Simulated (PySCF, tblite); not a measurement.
**C5H13AlOSi: geometry, infrared bands and NMR shifts**

What infrared bands and NMR shifts should C5H13AlOSi (`C[C@H]1C[CH2][Al]([O][SiH3])[CH2]1`) show?

Computed with tblite 0.8.0 and PySCF 2.14.0, with density-fitted response routines of our own, on a single molecule in the gas phase. Atoms are numbered from 0 throughout.

### 1 The starting structure

21 atoms, charge 0, multiplicity 1; geometry from: force field or distance geometry start.

Bonds of the start (Å): C0–C1 1.50, C1–C2 1.51, C2–C3 1.51, C3–Al4 2.00, Al4–O5 1.80, O5–Si6 1.70, Al4–C7 2.01, C7–C1 1.52, C0–H8 1.11, C0–H9 1.13, C0–H10 1.10, C1–H11 1.11, C2–H12 1.11, C2–H13 1.12, C3–H14 1.10, C3–H15 1.11, Si6–H16 1.47, Si6–H17 1.47, Si6–H18 1.48, C7–H19 1.10, C7–H20 1.10.

### 2 Optimising the geometry with GFN2-xTB

The job: settings as JSON, then the geometry in Å.

```
{"job": {"kind": "relax", "xc": "GFN2-xTB", "basis": "xTB"}, "charge": 0, "multiplicity": 1}
C     -2.466500    -0.730700    -0.217800
C     -1.684800     0.544900    -0.129100
C     -0.887000     0.697100     1.138600
C      0.073000    -0.462800     1.257000
Al     0.742200    -0.427400    -0.622800
O      2.386800    -0.701100    -1.311900
Si     3.678000    -0.267100    -0.290500
C     -0.741300     0.750300    -1.304100
H     -2.289100    -1.224700    -1.196500
H     -3.581400    -0.538600    -0.178000
H     -2.270100    -1.459100     0.577800
H     -2.404900     1.391400    -0.172600
H     -1.505900     0.842500     2.053900
H     -0.263600     1.620800     1.037100
H     -0.449300    -1.399200     1.500800
H      0.861700    -0.218000     2.000800
H      3.389700    -0.414600     1.138700
H      4.182700     1.078100    -0.604400
H      4.793700    -1.188300    -0.595800
H     -0.410400     1.792600    -1.383100
H     -1.162000     0.330800    -2.234500
```

Launch:

```sh
$ OMP_NUM_THREADS=1 python probes_run.py task.json out
```

The driver reads the jobs from task.json and runs them one after another.

Output:

```text
step      E/eV     max force
  0    -659.98948    2.429
  1    -660.27084    1.717
  2    -660.40323    0.768
  3    -660.46849    0.743
  4    -660.53294    0.749
  5    -660.57315    0.566
  6    -660.60423    0.463
  7    -660.63223    0.465
  8    -660.64971    0.382
  9    -660.66167    0.350
 10    -660.67198    0.364
 11    -660.68372    0.372
 12    -660.69898    0.341
 13    -660.71702    0.393
 14    -660.73490    0.362
 15    -660.74878    0.207
 16    -660.75789    0.190
 17    -660.76510    0.215
 18    -660.77315    0.209
 19    -660.78259    0.226
 20    -660.79275    0.234
 21    -660.80262    0.245
 22    -660.81162    0.221
 23    -660.81942    0.217
 24    -660.82614    0.219
 25    -660.83221    0.176
 26    -660.83868    0.196
 27    -660.84657    0.232
 28    -660.85548    0.256
 29    -660.86491    0.262
 30    -660.87570    0.255
 31    -660.88892    0.261
 32    -660.90309    0.262
 33    -660.91340    0.251
 34    -660.92107    0.331
 35    -660.92782    0.196
 36    -660.93628    0.166
 37    -660.94325    0.169
 38    -660.95160    0.191
 39    -660.95728    0.154
 40    -660.96323    0.156
 41    -660.96823    0.170
 42    -660.97326    0.210
 43    -660.97890    0.203
 44    -660.98557    0.183
 45    -660.99269    0.183
 46    -660.99943    0.179
 47    -661.00538    0.205
 48    -661.01069    0.180
 49    -661.01474    0.145
 50    -661.01735    0.191
 51    -661.02017    0.115
 52    -661.02276    0.165
 53    -661.02496    0.134
 54    -661.02785    0.109
 55    -661.03039    0.084
 56    -661.03141    0.072
 57    -661.03246    0.074
 58    -661.03387    0.069
 59    -661.03513    0.075
 60    -661.03632    0.089
 61    -661.03778    0.094
 62    -661.03976    0.087
 63    -661.04203    0.093
 64    -661.04402    0.087
 65    -661.04574    0.085
 66    -661.04780    0.121
 67    -661.05103    0.138
 68    -661.05575    0.141
 69    -661.06131    0.152
 70    -661.06586    0.112
 71    -661.06964    0.163
 72    -661.07317    0.165
 73    -661.07821    0.157
 74    -661.08305    0.170
 75    -661.08828    0.190
 76    -661.09401    0.255
 77    -661.10192    0.289
 78    -661.11005    0.192
 79    -661.11898    0.172
 80    -661.12410    0.194
 81    -661.13544    0.274
 82    -661.14379    0.253
 83    -661.15039    0.314
 84    -661.15468    0.281
 85    -661.16034    0.194
 86    -661.16618    0.147
 87    -661.17309    0.178
 88    -661.17806    0.182
 89    -661.18337    0.214
 90    -661.18941    0.169
 91    -661.19394    0.177
 92    -661.19551    0.155
 93    -661.19825    0.106
 94    -661.20056    0.118
 95    -661.20512    0.132
 96    -661.20914    0.119
 97    -661.21386    0.125
 98    -661.21786    0.133
 99    -661.22197    0.134
100    -661.22708    0.129
101    -661.23269    0.143
102    -661.23682    0.102
103    -661.23806    0.213
104    -661.23964    0.162
105    -661.24110    0.074
106    -661.24259    0.060
107    -661.24564    0.109
108    -661.24825    0.100
109    -661.25004    0.090
110    -661.25119    0.089
111    -661.25275    0.095
112    -661.25446    0.087
113    -661.25603    0.075
114    -661.25697    0.050
115    -661.25748    0.051
116    -661.25789    0.056
117    -661.25839    0.056
118    -661.25895    0.050
119    -661.25942    0.057
120    -661.25985    0.044
121    -661.26034    0.043
122    -661.26093    0.048
123    -661.26152    0.047
124    -661.26202    0.060
125    -661.26239    0.043
126    -661.26272    0.037
127    -661.26304    0.035
128    -661.26333    0.037
129    -661.26356    0.044
130    -661.26375    0.043
131    -661.26392    0.027
132    -661.26413    0.038
133    -661.26437    0.037
134    -661.26465    0.047
135    -661.26496    0.052
136    -661.26529    0.040
137    -661.26562    0.037
138    -661.26591    0.033
139    -661.26619    0.037
140    -661.26653    0.040
141    -661.26698    0.040
142    -661.26754    0.055
143    -661.26812    0.069
144    -661.26865    0.059
145    -661.26918    0.046
146    -661.26978    0.051
147    -661.27045    0.056
148    -661.27110    0.074
149    -661.27166    0.064
150    -661.27208    0.042
151    -661.27236    0.027
152    -661.27252    0.034
153    -661.27266    0.028
154    -661.27283    0.032
155    -661.27313    0.043
156    -661.27338    0.044
157    -661.27367    0.031
158    -661.27387    0.031
159    -661.27405    0.036
160    -661.27421    0.033
161    -661.27436    0.027
162    -661.27447    0.020
163    -661.27455    0.017
164    -661.27462    0.018
165    -661.27467    0.016
166    -661.27471    0.014
167    -661.27476    0.014
168    -661.27480    0.016
169    -661.27485    0.013
170    -661.27490    0.014
171    -661.27496    0.017
172    -661.27503    0.022
173    -661.27511    0.025
174    -661.27519    0.019
175    -661.27524    0.013
176    -661.27528    0.011
177    -661.27530    0.010
178    -661.27532    0.009
```

The steps of the relaxation: (not every step is listed)

| step | energy from step 0 (eV) | largest force (eV/Å) |
| --- | --- | --- |
| 0 | 0.0000 | 2.4293 |
| 1 | -0.2814 | 1.7169 |
| 2 | -0.4138 | 0.7677 |
| 3 | -0.4790 | 0.7426 |
| 4 | -0.5435 | 0.7488 |
| 5 | -0.5837 | 0.5663 |
| 6 | -0.6148 | 0.4631 |
| 7 | -0.6428 | 0.4655 |
| 8 | -0.6602 | 0.3823 |
| 24 | -0.8367 | 0.2187 |
| 40 | -0.9737 | 0.1564 |
| 56 | -1.0419 | 0.0718 |
| 72 | -1.0837 | 0.1646 |
| 88 | -1.1886 | 0.1816 |
| 104 | -1.2502 | 0.1616 |
| 120 | -1.2704 | 0.0441 |
| 136 | -1.2758 | 0.0402 |
| 152 | -1.2830 | 0.0341 |
| 168 | -1.2853 | 0.0161 |
| 173 | -1.2856 | 0.0253 |
| 174 | -1.2857 | 0.0190 |
| 175 | -1.2858 | 0.0129 |
| 176 | -1.2858 | 0.0112 |
| 177 | -1.2858 | 0.0104 |
| 178 | -1.2858 | 0.0090 |

Distances of close pairs at the start and the end, largest changes first:

| bond | before (Å) | after (Å) | change (Å) |
| --- | --- | --- | --- |
| Al4–O5 | 1.804 | 1.674 | -0.130 |
| O5–Si6 | 1.703 | 1.632 | -0.071 |
| C0–H9 | 1.132 | 1.088 | -0.044 |
| C1–C2 | 1.506 | 1.545 | +0.039 |
| C2–C3 | 1.510 | 1.537 | +0.026 |
| C2–H13 | 1.119 | 1.093 | -0.026 |
| C0–H8 | 1.111 | 1.088 | -0.023 |
| C0–C1 | 1.499 | 1.521 | +0.023 |

The next job starts from the end point, and lists it.

### 3 Harmonic vibrations with GFN2-xTB

The job: settings as JSON, then the geometry in Å.

```
{"job": {"kind": "ir", "xc": "GFN2-xTB", "basis": "xTB"}, "charge": 0, "multiplicity": 1}
C     -2.012396    -0.925542    -0.551990
C     -1.768159     0.541741    -0.232977
C     -1.487998     0.728194     1.274803
C     -0.227788    -0.018652     1.738985
Al     0.832580     0.174357     0.052660
O      2.409307    -0.256940    -0.306519
Si     3.948669    -0.673108    -0.653918
C     -0.579860     1.055878    -1.057779
H     -2.339454    -1.052137    -1.581555
H     -2.764357    -1.356262     0.106041
H     -1.073290    -1.479734    -0.425562
H     -2.678374     1.106217    -0.472736
H     -2.369707     0.410621     1.840369
H     -1.354796     1.798539     1.451916
H     -0.480080    -1.049928     2.009405
H      0.157133     0.439742     2.653550
H      4.622743    -0.915477     0.621633
H      4.537416     0.451604    -1.380496
H      3.883698    -1.883498    -1.473770
H     -0.570660     2.151017    -1.041363
H     -0.693547     0.770308    -2.107060
```

Output:

```text
mode    cm-1     km/mol
  1      -5.7      0.00
  2      42.8      0.05
  3      69.4      0.04
  4     118.9      0.68
  5     176.5      3.84
  6     199.8     17.07
  7     215.3     15.16
  8     255.7      9.63
  9     271.1      3.43
 10     349.4      1.56
 11     372.8      3.13
 12     476.0      6.60
 13     537.4     35.63
 14     554.1     24.87
 15     609.1     74.11
 16     612.7     60.47
 17     614.4     64.64
 18     667.8     34.43
 19     691.1     74.56
 20     774.1    229.88
 21     775.9    223.87
 22     812.9    524.12
 23     825.2      7.78
 24     873.2      6.38
 25     949.5      1.05
 26     989.3      3.23
 27     995.5     12.23
 28    1028.9      9.66
 29    1037.3    659.46
 30    1054.2      1.43
 31    1092.8     26.06
 32    1142.6      0.36
 33    1174.7      9.43
 34    1190.9      0.71
 35    1249.7      0.12
 36    1292.6      0.92
 37    1320.4      4.59
 38    1346.5      2.26
 39    1400.5      3.23
 40    1457.1      1.21
 41    1461.4      2.51
 42    1481.3      0.48
 43    1490.1      0.61
 44    1498.4      0.54
 45    2242.2    409.81
 46    2246.2    409.03
 47    2262.2     78.81
 48    2888.1     14.78
 49    2894.8    135.46
 50    2906.4     23.15
 51    2915.2     47.13
 52    2929.5     89.04
 53    2941.2      9.60
 54    2945.2     63.43
 55    2959.7     67.31
 56    3020.8     38.34
 57    3029.2     32.21
```

The strongest bands and the atoms that carry them (share of the mass-weighted mode):

| cm⁻¹ | km/mol | atoms |
| --- | --- | --- |
| 774 | 229.9 | H17 61 %, H18 19 %, H16 15 % |
| 776 | 223.9 | H16 48 %, H18 44 % |
| 813 | 524.1 | H18 28 %, H16 28 %, H17 28 %, Si6 14 % |
| 1037 | 659.5 | O5 72 %, Al4 10 % |
| 2242 | 409.8 | H18 71 %, H16 20 % |
| 2246 | 409.0 | H17 52 %, H16 41 % |
| 2895 | 135.5 | H10 61 %, H11 22 % |
| 2930 | 89.0 | H12 79 % |

### 4 Nuclear shieldings: PBE0/pcSseg-1

The job, as its differences from that of step 3:

```diff
@@ -1,2 +1,2 @@
-{"job": {"kind": "ir", "xc": "GFN2-xTB", "basis": "xTB"}, "charge": 0, "multiplicity": 1}
+{"job": {"kind": "nmr", "xc": "PBE0", "basis": "pcSseg-1"}, "charge": 0, "multiplicity": 1}
 C     -2.012396    -0.925542    -0.551990
```

With the program's defaults for keys left out, this is: GIAO PBE0/pcSseg-1 NMR shielding, non-relativistic, gas phase.

Output:

```text
coarse grid: 17824 points
cycle   1  E = -804.7435071485  dE =  7.093e-01  |g| = 9.373e-01  |ddm| = 4.082e+00
cycle   2  E = -804.4416284385  dE =  3.019e-01  |g| = 1.541e+00  |ddm| = 1.860e+00
cycle   3  E = -804.9145642753  dE = -4.729e-01  |g| = 1.859e-01  |ddm| = 1.300e+00
cycle   4  E = -804.9214309269  dE = -6.867e-03  |g| = 6.407e-02  |ddm| = 1.942e-01
cycle   5  E = -804.9224185953  dE = -9.877e-04  |g| = 1.260e-02  |ddm| = 6.291e-02
cycle   6  E = -804.9224536309  dE = -3.504e-05  |g| = 3.169e-03  |ddm| = 1.699e-02
cycle   7  E = -804.9224558670  dE = -2.236e-06  |g| = 8.583e-04  |ddm| = 3.102e-03
final grid: 160904 points
cycle   8  E = -804.9807810758  dE = -3.780e-05  |g| = 1.157e-02  |ddm| = 3.595e-02
cycle   9  E = -804.9807432273  dE =  3.785e-05  |g| = 1.783e-02  |ddm| = 2.213e-02
cycle  10  E = -804.9808103914  dE = -6.716e-05  |g| = 1.601e-03  |ddm| = 1.340e-02
cycle  11  E = -804.9808108970  dE = -5.056e-07  |g| = 2.683e-04  |ddm| = 1.294e-03
cycle  12  E = -804.9808109117  dE = -1.469e-08  |g| = 7.159e-05  |ddm| = 3.195e-04
cycle  13  E = -804.9808109127  dE = -9.961e-10  |g| = 2.787e-05  |ddm| = 8.659e-05
converged SCF energy = -804.9808109127

GIAO shielding tensors (ppm)
atom      isotropic    diamagn.    paramagn.     s11        s22        s33       span
  0 C      158.917     249.834     -90.916    140.496    151.713    184.544     44.048
  1 C      156.680     249.702     -93.022    146.356    159.984    163.699     17.343
  2 C      151.566     249.044     -97.478    141.453    147.642    165.603     24.150
  3 C      188.446     251.781     -63.335    181.210    186.408    197.718     16.508
  4 Al     361.000     795.444    -434.444    321.812    333.958    427.230    105.418
  5 O      275.750     401.013    -125.263    234.817    255.630    336.804    101.987
  6 Si     389.959     879.356    -489.397    351.762    354.107    464.009    112.247
  7 C      169.751     252.162     -82.412    149.789    162.277    197.186     47.397
  8 H       30.533      30.545      -0.012     26.374     27.922     37.303     10.929
  9 H       30.710      30.595       0.115     26.143     27.503     38.484     12.341
 10 H       31.573      31.779      -0.206     27.888     31.955     34.876      6.988
 11 H       29.375      31.953      -2.578     25.666     26.278     36.181     10.515
 12 H       29.683      31.198      -1.515     24.618     28.209     36.223     11.604
 13 H       30.462      31.952      -1.490     25.393     28.933     37.060     11.667
 14 H       31.657      31.769      -0.112     26.976     29.123     38.872     11.896
 15 H       31.495      30.976       0.519     26.544     28.723     39.219     12.676
 16 H       26.321      28.064      -1.743     22.687     24.807     31.469      8.782
 17 H       26.329      28.073      -1.744     22.746     24.745     31.495      8.748
 18 H       26.323      28.597      -2.274     22.643     24.897     31.430      8.786
 19 H       31.368      32.138      -0.770     26.586     28.074     39.443     12.858
 20 H       31.571      32.600      -1.028     27.280     29.631     37.803     10.523
```

Wall time 96 s (1 thread of Arm Neoverse N1, shared host); peak memory 0.96 GiB.

The references, computed at this level on geometries of the same kind, shield at (ppm): 1H TMS 31.72, 13C TMS 186.9, 29Si TMS 349.2, 17O H2O 336.1, 27Al AlH4- 490.0. Their shielding less the atom's gives the shift. The references are single molecules in the gas phase, so shifts against H2O, NH3, PH3, H3PO4 or CFCl3 are not on the usual liquid scales and can be off by tens of ppm. Shifts against hydride references such as AlH4− lie on their own scale. Atoms listed in one row are averaged.

| atoms | environment | σ (ppm) | δ (ppm) |
| --- | --- | --- | --- |
| C2 | sp3 CH2 in a ring | 151.6 | 35.4 |
| C1 | sp3 CH in a ring | 156.7 | 30.2 |
| C0 | methyl carbon | 158.9 | 28.0 |
| C7 | sp3 CH2 bonded to Al | 169.8 | 17.2 |
| C3 | sp3 CH2 bonded to Al | 188.4 | -1.5 |
| H16, H17, H18 | hydrogen on a silicon bonded to O | 26.32 | 5.39 |
| H11 | hydrogen on an sp3 CH in a ring | 29.37 | 2.34 |
| H12 | hydrogen on an sp3 CH2 in a ring | 29.68 | 2.03 |
| H13 | hydrogen on an sp3 CH2 in a ring | 30.46 | 1.25 |
| H8, H9, H10 | hydrogen on a methyl carbon | 30.94 | 0.78 |
| H19 | hydrogen on an sp3 CH2 bonded to Al | 31.37 | 0.35 |
| H15 | hydrogen on an sp3 CH2 bonded to Al | 31.50 | 0.22 |
| H20 | hydrogen on an sp3 CH2 bonded to Al | 31.57 | 0.15 |
| H14 | hydrogen on an sp3 CH2 bonded to Al | 31.66 | 0.06 |
| Al4 | aluminium bonded to 2 C, O, in a 5-membered ring | 361.0 | 129.0 |
| O5 | oxygen bonded to Al, Si | 275.8 | 60.3 |
| Si6 | silicon bonded to O, 3 H | 390.0 | -40.8 |

Charges from the same density, by scheme (e):

| atoms | Mulliken | IAO | Hirshfeld | ESP fit |
| --- | --- | --- | --- | --- |
| C0 | -0.20 | -0.40 | -0.11 | -0.54 |
| C1 | -0.36 | -0.09 | -0.03 | 0.47 |
| C2 | -0.18 | -0.25 | -0.08 | 0.15 |
| C3 | -0.60 | -0.62 | -0.22 | -0.59 |
| Al4 | 1.11 | 1.08 | 0.58 | 0.94 |
| O5 | -0.82 | -0.88 | -0.38 | -0.66 |
| Si6 | 0.74 | 0.89 | 0.38 | 0.61 |
| C7 | -0.52 | -0.62 | -0.22 | -0.67 |

Mayer bond orders: C0–C1 1.02, C1–C2 1.00, C2–C3 1.01, C3–Al4 0.83, Al4–O5 0.93, O5–Si6 0.93, Al4–C7 0.84, C7–C1 0.98.

Ring of atoms C1, C2, C3, Al4, C7: NICS(0) -6.0, NICS(1) -4.4, NICS(1)zz -5.2 ppm (means of both faces; NICS(1) differs between them: -5.8 and -3.0).

The two faces differ (NICS(1)zz -8.2 and -2.2 ppm).

Orbitals, density, ELF and potential are computed afterwards from the orbital file.

Frontier orbitals at PBE0/pcSseg-1, with the share of their density that lies nearest to each atom:

| orbital | energy (eV) | lies on |
| --- | --- | --- |
| HOMO | -6.85 | C3, C7 about 25 % each; Al4 13 % |
| LUMO | -0.21 | Al4 43 %; H10 16 %; O5 11 % |

ELF in a plane through or near 7 of the atoms.

Ten even steps from ' ' (0.00) to '@' (1.00):
```
                                                        
                                                        
                            ..                          
                        ..##%%**                        
                        ==@@@@@@::                      
      ::##%%**          --@@@@%%::  --##++              
      %%@@@@@@        ..++##--==**++@@@@@@::            
    ..@@@@@@@@....==::..##@@****%%==@@@@@@::            
      **@@@@%%::++##++  ..##%%**++--%%%%**              
      ..==..++::%%--%%..%%..::..##%%==                  
      ..--..%%::%%++%%..++  --::--..++==..              
      ..++++..::++##++..::%%**==++--****++              
        ::==::....--::  ==**==::--======--              
            ..          ..--**==                        
                          ++%%**                        
                          ::++--                        
                                                        
                                                        
                                                        
                                                        
```
The map spans 14.4 Å across and 10.5 Å up, centred on the molecule. Atoms in the plane (x, y in Å): C1 (1.8, -0.5), C3 (0.5, 1.7), Al4 (-0.8, 0.2), O5 (-2.4, 0.0), Si6 (-4.1, -0.1), H12 (2.6, 1.5), H15 (0.3, 2.6).

On the surface of density 0.002 e/bohr³ the electrostatic potential runs from -0.34 V near O5 to 2.21 V near Al4.

### 5 Summary of results

```
                                                              quantity                                                     value
                             strongest single infrared mode (GFN2-xTB)                                     1037 cm⁻¹, 659 km/mol
                                          zero-point energy (GFN2-xTB)                                            102.5 kcal/mol
                                13C shifts against TMS (PBE0/pcSseg-1)                          35.4, 30.2, 28.0, 17.2, -1.5 ppm
1H shifts against TMS (PBE0/pcSseg-1, means over atoms taken as alike)  5.39, 2.34, 2.03, 1.25, 0.78, 0.35, 0.22, 0.15, 0.06 ppm
                             27Al shifts against AlH4- (PBE0/pcSseg-1)                                                 129.0 ppm
                                17O shifts against H2O (PBE0/pcSseg-1)                                                  60.3 ppm
                               29Si shifts against TMS (PBE0/pcSseg-1)                                                 -40.8 ppm
                                 surface potential, least and greatest                                        -0.34 V and 2.21 V
```

What this shows: The optimisation took 178 steps and gained 1.286 eV; among the close pairs (by a distance rule), Al4–O5 changed most, from 1.804 to 1.674 Å. The lowest mode is slightly imaginary (6i cm⁻¹), a soft motion within the noise of the Hessian, so the minimum is not strictly shown. The strongest single mode, at 1037 cm⁻¹, moves mainly O5. GFN2-xTB is a fitted tight-binding method: band positions and strengths are rough. Its intensities can rank the bands wrongly. At PBE0/pcSseg-1: The largest span, 112 ppm, is at Si6, where the paramagnetic term is -489 ppm.
